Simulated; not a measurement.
# CH3FLiS: the cost of one run

Program: an electronic-structure code. Level of theory: RKS r2SCAN-D4/def2-TZVP. These are calculated values, not measurements.

## 1. Where the work starts

SMILES `FCS`, 6 atoms, charge 0, spin multiplicity 1.

Atoms are counted from 1 here; the program's logs count them from 0.

Bond lengths: F1–C2 1.376 Å, C2–S3 1.817 Å, C2–H4 1.110 Å, C2–H5 1.112 Å, S3–H6 1.362 Å. Angles: F1–C2–S3 113.8°, F1–C2–H4 108.9°, F1–C2–H5 109.7°, S3–C2–H4 110.0°, S3–C2–H5 104.9°, H4–C2–H5 109.3°, C2–S3–H6 96.1°.

Coordinates:

```xyz
6

F     0.6699    0.1061   -1.3909
C    -0.0085   -0.3933   -0.3023
S    -0.8110    0.8831    0.7116
H     0.6947   -0.9853    0.3200
H    -0.8379   -1.0492   -0.6455
H     0.3348    1.3745    1.2609
```

This geometry comes from a loose relaxation at PBE in a small basis, which is not shown.

## 4. Plan of the scan

The probe is moved over the molecule's main plane (x and y are the axes of that plane, centred on the molecule).

The axes are (1) x of the probe's Li atom: 17 values from −4.64 Å; (2) y of the probe's Li atom: 17 values from −4.64 Å.

Nothing else is relaxed (molecule and probe rigid). Energies count from molecule and probe far apart, each relaxed in its own basis (no counterpoise correction). Points are written as (first, second).

The probe Li+ moves over a plane: the molecule's main plane. The molecule is turned into the frame of its main axes, as the inputs below show.

(The set-up runs are not shown.)

## 5. Grid point (2.32 Å, −2.90 Å)

File input.yaml:

```yaml
crystal:
  periodic: [false, false, false]
  atoms:
    - { symbol: F, position_ang: [-1.235057, -0.34376, 0.0] }
    - { symbol: C, position_ang: [-0.188887, 0.56674, 1.0e-06] }
    - { symbol: S, position_ang: [1.423944, -0.22298, -1.0e-06] }
    - { symbol: H, position_ang: [-0.306914, 1.210064, 0.872388] }
    - { symbol: H, position_ang: [-0.244641, 1.152693, -0.919658] }
    - { symbol: H, position_ang: [1.416971, -0.575366, 1.296779] }
    - { symbol: Li, position_ang: [2.32, -2.9, 0.0] }
total_charge: 1
basis:
  gaussian: { orbitals: def2-TZVP }
hamiltonian:
  xc: r2scan
  dispersion: d4
output:
  forces: true
```

Launch:

```
$ dft run input.yaml --threads 1 --pin off --max-ram 2560MiB --backend cpu --events-out ev --progress --plain --runs-dir out
```

Q: Estimate wall time and peak memory on 1 thread of Arm Neoverse N1, shared host.

About 11 s, with a peak of 0.15 GiB.
